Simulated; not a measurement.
# SiH3 (silyl radical): UBLYP/6-31G(d) (spherical functions)

What is the electronic atomisation energy of SiH3 (silyl radical) at UBLYP/6-31G* (spherical functions)? 

The calculation is run with an electronic-structure code.

61 further runs of the same task are left out: 61 set aside as unsound or not needed.

## Step 1: The system as given

SiH3: 4 atoms, total charge 0, spin state doublet. As SMILES, `[SiH3]`. Geometry: relaxed at GFN2-xTB.

Bond lengths: Si1–H2 1.449 Å, Si1–H3 1.449 Å, Si1–H4 1.448 Å. Angles: H2–Si1–H3 115.4°, H2–Si1–H4 115.4°, H3–Si1–H4 115.3°.

## Step 2: A single-point energy at UBLYP/6-31G(d) (spherical functions)

Input file molecule.yaml:

```yaml
crystal:
  periodic: [false, false, false]
  atoms:
    - {symbol: Si, position_ang: [0.206560, -0.018900, -0.115090]}
    - {symbol: H, position_ang: [0.587110, 0.661780, 1.105640]}
    - {symbol: H, position_ang: [-0.194960, -1.401590, 0.043390]}
    - {symbol: H, position_ang: [-0.598710, 0.758710, -1.033940]}
basis:
  gaussian:
    orbitals: 6-31G_st_-spherical.json
hamiltonian:
  xc: {name: BLYP}
accuracy: high
magnetization:
  spin_polarized: true
  initial_magnetization: 1
```

The basis set 6-31G* is read from a file made from the Basis Set Exchange's data (not shown).

On the command line:

```console
$ dft run molecule.yaml --threads 1 --pin off --max-ram 2610MiB --events-out events.jsonl --progress --plain --runs-dir runs
```

Output:

```text
Warning: RAYON_NUM_THREADS=1 ignored (pool sized by the plan → 1); use --threads N
Functional definition: BLYP
  name "BLYP"
  parameter beta = 0.0042
  parameter a = 0.04918
  parameter b = 0.132
  parameter c = 0.2533
  parameter d = 0.349
  exchange = b88_x(beta = beta)
  correlation = lyp_c(a = a, b = b, c = c, d = d)
451 factors; integrals over basis functions are off by at most 3.5e-9 eV
mean field evaluation 1: about -7923.1233 eV, gradient 7.7e0 eV
mean field evaluation 2: about -7923.5828 eV, gradient 3.4e0 eV
mean field evaluation 4: about -7923.6931 eV, gradient 9.7e-2 eV
mean field evaluation 8: about -7923.6881 eV, gradient 6.4e-4 eV
mean field evaluation 16: about -7923.6881 eV, gradient 1.1e-7 eV
mean field -7923.68811473 eV, -291.1901673475 hartree, gradient 8.7e-9 eV, S^2 0.751802; 0 other end points of the search recorded, 0 dependent functions left out
reference -7923.68815732 eV, -291.1901689127 hartree; 9, 8 occupied and 15, 16 virtual orbitals, 451 factors
Total energy: -7923.68815732 eV, -291.1901689127 hartree
```

Wall time 1.2 s (1 thread of Arm Neoverse V2, shared host); peak memory 0.11 GiB.

## Step 3: The H atom

Input file input.yaml:

```yaml
crystal:
  periodic: [false, false, false]
  atoms:
    - {symbol: H, position_ang: [0.000000, 0.000000, 0.000000]}
basis:
  gaussian: {orbitals: "6-31G*"}
magnetization: {spin_polarized: true, initial_magnetization: 1}
hamiltonian: {xc: {name: BLYP}}
accuracy: high
```

Run the same way, it converges to -0.49545 Eh (log not shown).

## Step 4: The Si atom, same level

Input file in.yaml:

```yaml
crystal:
  periodic: [false, false, false]
  atoms:
    - {symbol: Si, position_ang: [0.000000, 0.000000, 0.000000]}
basis:
  gaussian: {orbitals: 6-31G_st_-spherical.json}
total_charge: 0
magnetization: {spin_polarized: true, initial_magnetization: 2}
hamiltonian: {xc: {name: BLYP}}
accuracy: high
```

The basis set 6-31G* is read from a file made from the Basis Set Exchange's data (not shown).

Run the same way, it converges to -289.35327 Eh (log not shown).

## Step 5: Results

Level: UBLYP/6-31G* (spherical functions).

| quantity | value |
| --- | --- |
| molecule: total energy | -291.19017 Eh |
| molecule: ⟨S²⟩ | 0.752 |
| H atom: total energy | -0.49545 Eh |
| H atom: ⟨S²⟩ | 0.750 |
| Si atom: total energy | -289.35327 Eh |
| Si atom: ⟨S²⟩ | 2.002 |
| electronic atomisation energy | 9.539 eV |

Taking the molecule apart into free atoms costs 9.54 eV (920 kJ/mol), before zero-point energy and without spin-orbit coupling.
